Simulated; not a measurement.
# Ba3Cr: one candidate structure, part 2 of 4

Where does Ba3Cr go from the start given, Cu3Au (L1_2) type (Pm-3m, No. 221)?

DFT PBE, scalar-relativistic, plane waves, PAW. The steps go on from the part before.

## (4) The relaxation

input.yaml reads:

```yaml
crystal:
  lattice:
    - [5.7062599383, 0.0, 0.0]
    - [0.0, 5.7062599383, 0.0]
    - [0.0, 0.0, 5.7062599383]
  atoms:
    - { symbol: Ba, position: [0.0, 0.5, 0.5] }
    - { symbol: Ba, position: [0.5, 0.0, 0.5] }
    - { symbol: Ba, position: [0.5, 0.5, 0.0] }
    - { symbol: Cr, position: [0.0, 0.0, 0.0], spin: 5.12 }
basis:
  ecutwfc: 420
kpoints:
  mp_grid: { grid: [8, 8, 8] }
hamiltonian:
  xc: pbe
scf:
  occupations: { method: gaussian, width: 0.1 }
output:
  forces: true
  stress: true
  eigenvalues: true
  populations: true
magnetization:
  spin_polarized: true
relax:
  adjacent_minimum: "off"
  f_tol: 0.01
  max_steps: 80
  cell: { stress_tol: 0.05 }
```

Command:

```console
> dft run input.yaml --threads 1 --pin off --max-ram 2560MiB --backend cpu --events-out ev --progress --plain --runs-dir out
```

The program printed:

```text
Warning: RAYON_NUM_THREADS=1 ignored (pool sized by the plan → 1); use --threads N
Engine: dft, x86_64-unknown-linux-gnu
Pseudopotentials: kind: paw
Pseudopotential: Ba, paw, valence charge 10, recommended cutoff 420 eV (normal), Ba.paw
Pseudopotential: Cr, paw, valence charge 14, recommended cutoff 420 eV (normal), Cr.paw
Functional definition: PBE
  parameter kappa = 0.804
  parameter beta = 0.06672455060314922
  exchange = pbe_x(kappa = kappa, mu = beta*pi^2/3)
  correlation = pbe_c(beta = beta)
Crystal: 4 atoms, lattice volume = 185.804 Å³
Basis set: ecut = 420 eV, 3695 PW (Γ), exchange–correlation on 80×80×80 points (8 copies of the dense FFT grid, shifted against one another)
Bands: 30, of which v1, the nominal top of the filled ones, is band 22 counted from 1 (21 counted from 0)
Symmetry: 48 space group operations
Space group: Pm-3m (ITA 221), of the structure as read, at distance tolerance 5.7e-5 Å
Magnetic group: BNS 221.92 (UNI 1594), of the structure as read, at distance tolerance 5.7e-5 Å
k-points: 35 of 512
Non-local potential: Ba, projectors of the file, l = 0: 3, l = 1: 2, l = 2: 2, l = 3: 2
Non-local potential: Cr, projectors of the file, l = 0: 3, l = 1: 2, l = 2: 3, l = 3: 1
PAW form: soft (Blöchl's): semilocal exchange-correlation on the pseudo side does not see the compensation charge
PAW one-centre angular grid: Ba, 194 points (default); XC on 64 Gauss nodes
PAW one-centre angular grid: Cr, 590 points (default); XC on 64 Gauss nodes
Initial density: superposition of atomic densities (chi_scale 0.1, normalization cell, long waves kept (reshape's long-wave potential 0.00 eV rms))
Starting moments: Σ|m| = 5.12 μB on 1 of 4 sites
Initial wavefunctions: pseudopotential atomic-orbital guess
Functional: x = pbe(κ = 0.804, μ = 0.2195149727645171), c = pbe(β = 0.06672455060314922)
SCF iter   1: F=—  HF=-21210.373613 eV  |F-HF|=—  |Δ(HF+E_count)|=         —  Δρ=1.25e-1 (↑1.25e-1 ↓8.77e-3)  dr2=6.11e1  dr2_m=6.00e0  M=4.252 μB ∫|m|=4.252 μB  β_m=0.30  ethr=3.10e-3  ⟨swp⟩=9.4  Hψ=11717  notcnv=0
Mixer restart at iter 1: flushing history
preconditioner: auto → Kerker (q_TF=auto, 2.146 Å⁻¹)  [metal: Δε(μ)=0.012 eV  Ē_g=10.320 eV  σ=0.100 eV  W_gap=0.07  n_scr=26 (ndim 8)  ℏωp=14.9 eV  f_vac=0.000  D(μ)=7.61/eV (n_scr^D=80)]
spin=Collinear: Kerker preconditioning applied to the charge; magnetization (m = ρ↑ − ρ↓) channel mixes plain (no charge-response kernel on spin).
SCF iter   2: F=—  HF=-21224.353479 eV  |F-HF|=—  |Δ(HF+E_count)|=    1.40e1  Δρ=3.02e-2 (↑3.02e-2 ↓9.87e-3)  dr2=1.71e0  dr2_m=4.04e-1  M=4.929 μB ∫|m|=4.966 μB  β_m=0.28  ethr=3.10e-3  ⟨swp⟩=5.8  Hψ=8209  notcnv=0  defer=105
SCF iter   3: F=—  HF=-21224.147666 eV  |F-HF|=—  |Δ(HF+E_count)|=   2.06e-1  Δρ=1.55e-2 (↑1.55e-2 ↓7.34e-3)  dr2=9.22e-1  dr2_m=1.15e-1  M=4.895 μB ∫|m|=4.949 μB  β_m=0.64  ethr=3.10e-3  ⟨swp⟩=4.2  Hψ=4712  notcnv=0  defer=86
SCF iter   4: F=—  HF=-21224.151723 eV  |F-HF|=—  |Δ(HF+E_count)|=   4.06e-3  Δρ=4.03e-3 (↑4.03e-3 ↓1.50e-3)  dr2=3.53e-2  dr2_m=8.38e-3  M=4.925 μB ∫|m|=5.108 μB  β_m=0.78  ethr=2.10e-3  ⟨swp⟩=3.7  Hψ=4790  notcnv=0  defer=88
SCF iter   5: F=—  HF=-21224.188640 eV  |F-HF|=—  |Δ(HF+E_count)|=         —  Δρ=2.19e-3 (↑2.19e-3 ↓3.77e-4)  dr2=1.86e-2  dr2_m=1.91e-3  M=4.923 μB ∫|m|=5.186 μB  β_m=0.78  ethr=8.03e-5  ⟨swp⟩=2.7  Hψ=3985  notcnv=0  defer=85
Mixer restart at iter 5: flushing history
SCF iter   6: F=—  HF=-21224.192893 eV  |F-HF|=—  |Δ(HF+E_count)|=   4.25e-3  Δρ=2.35e-3 (↑2.35e-3 ↓4.00e-4)  dr2=8.18e-3  dr2_m=2.15e-3  M=4.877 μB ∫|m|=5.179 μB  β_m=0.57  ethr=4.22e-5  ⟨swp⟩=2.8  Hψ=4175  notcnv=0  defer=88
SCF iter   7: F=—  HF=-21224.191973 eV  |F-HF|=—  |Δ(HF+E_count)|=   9.20e-4  Δρ=3.02e-4 (↑3.02e-4 ↓2.14e-4)  dr2=7.69e-4  dr2_m=4.80e-5  M=4.886 μB ∫|m|=5.191 μB  β_m=0.70  ethr=1.86e-5  ⟨swp⟩=2.4  Hψ=3962  notcnv=0  defer=85
SCF iter   8: F=—  HF=-21224.192361 eV  |F-HF|=—  |Δ(HF+E_count)|=   3.88e-4  Δρ=3.13e-4 (↑3.13e-4 ↓1.04e-4)  dr2=1.87e-4  dr2_m=4.48e-5  M=4.865 μB ∫|m|=5.195 μB  β_m=0.85  ethr=1.75e-6  ⟨swp⟩=2.2  Hψ=2661  notcnv=0  defer=86
SCF iter   9: F=—  HF=-21224.192475 eV  |F-HF|=—  |Δ(HF+E_count)|=   1.14e-4  Δρ=5.89e-5 (↑5.89e-5 ↓4.79e-5)  dr2=2.16e-5  dr2_m=2.47e-6  M=4.856 μB ∫|m|=5.197 μB  β_m=0.92  ethr=4.26e-7  ⟨swp⟩=2.1  Hψ=3291  notcnv=0  defer=86
SCF iter  10: F=—  HF=-21224.192499 eV  |F-HF|=—  |Δ(HF+E_count)|=   2.39e-5  Δρ=1.87e-5 (↑1.63e-5 ↓1.87e-5)  dr2=1.29e-6  dr2_m=3.41e-7  M=4.848 μB ∫|m|=5.197 μB  β_m=0.96  ethr=4.92e-8  ⟨swp⟩=2.6  Hψ=3545  notcnv=0  defer=87
SCF iter  11: F=—  HF=-21224.192503 eV  |F-HF|=—  |Δ(HF+E_count)|=   4.11e-6  Δρ=6.82e-6 (↑5.86e-6 ↓6.82e-6)  dr2=1.14e-7  dr2_m=5.47e-8  M=4.844 μB ∫|m|=5.196 μB  β_m=0.98  ethr=2.94e-9  ⟨swp⟩=2.6  Hψ=3370  notcnv=0  defer=87
iter 12 did not close the SCF: its close was put off until two iterations running show no level that it waits for move by more than its bar (scf_convergence_deferred on its scf_iter line)
SCF iter  12: F=-21224.192504 eV  HF=-21224.192504 eV  |F-HF|=3.51e-8  |Δ(HF+E_count)|=   7.79e-7  Δρ=2.86e-6 (↑2.86e-6 ↓2.19e-6)  dr2=8.39e-9  dr2_m=9.49e-9  M=4.842 μB ∫|m|=5.196 μB  β_m=0.99  ethr=2.27e-10  ⟨swp⟩=9.4  Hψ=13257  notcnv=0
iter 13 did not close the SCF: its close was put off until two iterations running show no level that it waits for move by more than its bar (scf_convergence_deferred on its scf_iter line)
SCF iter  13: F=-21224.192504 eV  HF=-21224.192504 eV  |F-HF|=4.07e-9  |Δ(HF+E_count)|=   1.20e-7  Δρ=1.99e-6 (↑1.99e-6 ↓8.60e-7)  dr2=9.73e-9  dr2_m=2.53e-9  M=4.841 μB ∫|m|=5.195 μB  β_m=1.00  ethr=1.91e-11  ⟨swp⟩=1.5  Hψ=6468  notcnv=0
SCF iter  14: F=-21224.192504 eV  HF=-21224.192504 eV  |F-HF|=2.44e-10  |Δ(HF+E_count)|=   1.26e-8  Δρ=6.64e-7 (↑6.64e-7 ↓3.28e-7)  dr2=9.97e-10  dr2_m=2.50e-10  M=4.841 μB ∫|m|=5.195 μB  ethr=1.91e-11  ⟨swp⟩=1.6  Hψ=5637  notcnv=0
SCF 1 converged in 14 iterations: F = -21224.192504 eV  dr2 = 9.97e-10
relax step   1: F+E_penalty+E_count = -21224.19250409 eV  Δ(F+E_penalty+E_count) = +0.000e0 eV  max|allowed force component| = 1.586e-29 eV/Å  Δτ_max = 0.0000 Å  P = +0.213 GPa  Ω = 185.804 Å³  (14 SCF iters, dr2 threshold 1.00e-7 eV, accepted)
[... 17 lines left out ...]
relax step   2: F+E_penalty+E_count = -21224.19379823 eV  Δ(F+E_penalty+E_count) = -1.294e-3 eV  max|allowed force component| = 1.282e-29 eV/Å  Δτ_max = 0.0000 Å  P = +0.139 GPa  Ω = 187.022 Å³  energy of the carried Pulay correction = -4.345e-5 eV  (7 SCF iters, dr2 threshold 1.14e-7 eV, accepted)
[... 19 lines left out ...]
relax step   3: F+E_penalty+E_count = -21224.19473910 eV  Δ(F+E_penalty+E_count) = -9.409e-4 eV  max|allowed force component| = 2.077e-29 eV/Å  Δτ_max = 0.0000 Å  P = +0.003 GPa  Ω = 189.345 Å³  energy of the carried Pulay correction = -1.255e-4 eV  (11 SCF iters, dr2 threshold 4.82e-8 eV, accepted)
[... 14 lines left out ...]
relax step   4: F+E_penalty+E_count = -21224.19487463 eV  Δ(F+E_penalty+E_count) = -1.355e-4 eV  max|allowed force component| = 9.664e-30 eV/Å  Δτ_max = 0.0000 Å  P = +0.005 GPa  Ω = 189.345 Å³  stress off target by 4.81e-3 GPa  SCF on the basis re-selected at this cell (its energy is not comparable with the rows above)  (9 SCF iters)
basis re-selected at this cell: Δ(F+E_penalty+E_count) = -1.355e-4 eV, ΔP = +0.001 GPa vs the last step (what re-selecting the basis moved, of the pressure what is left beyond the Pulay correction that the steps carried, after the strain that the cell walked since its last selection, with what the two solves' SCF thresholds leave and, on support functions, any second-order correction that the steps lacked; it is no measure of the basis error at this ecutwfc). This SCF's stress stands 4.81e-3 GPa from its target on what of the cell is left free (relax.cell.stress_tol is 5.00e-2 GPa) and its largest allowed force component is 9.66e-30 eV/Å (relax.f_tol is 1.00e-2 eV/Å): within both
SCF converged after 9 iterations
Magnetization: 4.8958 μB (24.4479 up, 19.5521 down)
Absolute magnetization: 5.2110 μB (∫|ρ↑−ρ↓|, with the PAW one-centre terms)
Spin contamination: 0.3363 ħ² per cell (⟨S²⟩ above its minimum at these occupations)
Per-site moments (μB) at R_I (Å): [(-0.004949642783174352, 1.6749193389745436), (-0.004949642783173047, 1.6749193389745436), (-0.004949642783174061, 1.6749193389745436), (4.659917312314155, 1.6749193389745436)]
Free energy (F): -21224.194875 eV
Harris-Foulkes:  -21224.194875 eV  (|F-HF|=3.64e-12)
Internal energy: -21224.162916 eV  (E = F + TS)
E sigma→0 (E₀):  -21224.178895 eV
Entropy (-TS):   -0.031958 eV (-7.990 meV/atom)
Fermi energy:    7.059007 eV
--- Per-component energies (eV) ---
  E_band       = -516.904580
  E_kinetic    = 841.612592
  E_local      = -3300.141460  (includes V_loc(G=0)·N_el)
  E_nonlocal   = 259.562714
  E_hartree    = 1307.486173
  E_xc         = -636.766114
  E_vxc        = -575.625069  (∫ρ·V_xc dr)
  E_paw        = -16879.662967  (= ΣΔE_a)
  E_vpaw       = -357.286191  (= ΣTr[D̂ρ^β])
  E_aug_tail   = 0.000383  (compensation charges beyond the density's cutoff)
  E_ewald      = -2816.254236
  E_smearing   = -0.031958  (= −TS)
  E_closure    = -0.000000  (closes the sum)
  Σ components = -21224.194875   (vs F -21224.194875, Δ=0.00e0)
--- Forces (eV/Å), atoms counted from 1 ---
  atom   1  Ba    -0.00000000    -0.00000000     0.00000000
  atom   2  Ba     0.00000000     0.00000000     0.00000000
  atom   3  Ba     0.00000000     0.00000000     0.00000000
  atom   4  Cr    -0.00000000     0.00000000     0.00000000
  max |Σ_I F_I| component: 2.02e-29 eV/Å
--- Stress (GPa, compression-positive) ---
        0.004814       0.000000       0.000000
        0.000000       0.004814      -0.000000
        0.000000      -0.000000       0.004814
  P = ⅓ Tr σ = 0.0048 GPa (0.048 kbar)
--- Band table (eV; the first three rows and the last of 70) ---
  k-point 0 ↑: bands = ["-65.4489", "-36.8358", "-36.8358", "-36.8358", "-21.6761", "-21.5464", "-21.5464", "-7.1954", "-7.1954", "-7.1954", "-6.7165", "-6.7165", "-6.7165", "-6.5001", "-6.5001", "-6.5001", "3.4805", "5.3674", "5.5288", "5.5288", "5.6984", "5.6984", "5.6984", "7.4902", "7.4902", "7.4902", "7.6572", "7.6572", "8.7587", "8.7587"]
[... 3 lines left out ...]
--- Relaxed structure (3 steps of the walk, 3 accepted, 1 SCFs on fresh bases) ---
  F+E_penalty+E_count = -21224.19487463 eV   max|allowed force component| = 9.664e-30 eV/Å   (the final SCF, on the basis selected at the relaxed cell)
  cell:  # Å, volume = 189.3454 Å³
    - [5.742287624384919, -9.729958573206346e-35, 1.2839532962581572e-34]
    - [2.8788640314538366e-34, 5.742287624384919, -6.419766481290786e-35]
    - [1.925929944387236e-34, 0.0, 5.742287624384919]
  atoms:
    - { symbol: Ba, position: [-4.043109854927962e-36, 0.49999999999999994, 0.49999999999999994] }
    - { symbol: Ba, position: [0.49999999999999994, -1.9776080800101732e-37, 0.49999999999999994] }
    - { symbol: Ba, position: [0.49999999999999994, 0.49999999999999994, -2.197342313510774e-37] }
    - { symbol: Cr, position: [-3.691535084614801e-36, 8.789369244659006e-38, 4.394684631728313e-38] }
--- Löwdin populations: 4 sites ---
  site symbol       q [e]    m [muB]
     0     Ba      9.1159    -0.0401
     1     Ba      9.1159    -0.0401
     2     Ba      9.1159    -0.0401
     3     Cr     14.4632     4.8256
  spilling = 0.049750 (of n_electrons = 44.000000)
```

Wall time 72 s (1 thread of Intel Xeon 6975P-C (Granite Rapids), shared host); peak memory 0.69 GiB.

Relaxation path:

| step | energy from step 1 (eV/cell) | largest force component (eV/Å) | pressure (GPa) | volume (Å³) |
| --- | --- | --- | --- | --- |
| 1 | 0.0000 | 0.0000 | 0.21 | 185.80 |
| 2 | -0.0013 | 0.0000 | 0.14 | 187.02 |
| 3 | -0.0022 | 0.0000 | 0.00 | 189.35 |
| 4 | -0.0024 | 0.0000 | 0.00 | 189.35 |

Step 1 is the start. Step 4 repeats the geometry before it on a plane-wave basis chosen anew for that cell, so its energy need not be comparable with the rows above.

|  | before | after | change |
| --- | --- | --- | --- |
| a (Å) | 5.706 | 5.742 | +0.6 % |
| b (Å) | 5.706 | 5.742 | +0.6 % |
| c (Å) | 5.706 | 5.742 | +0.6 % |
| volume (Å³/atom) | 46.45 | 47.34 | +1.9 % |
| shortest distance (Å) | 4.035 | 4.060 | +0.6 % |
| space group (0.01 Å) | Pm-3m | Pm-3m | same |

The run keeps the 48 symmetry operations of the start, so it could not have lowered the symmetry.

Per atom:

```
atom  moment in the atom's sphere (μB)  Löwdin electrons
 Ba1                              0.00              9.12
 Ba2                              0.00              9.12
 Ba3                              0.00              9.12
 Cr4                              4.66             14.46
```

The Löwdin counts miss 2.19 of the 44 electrons, which the atomic orbitals do not span, so they are no charges.

[end of part 2 of 4]
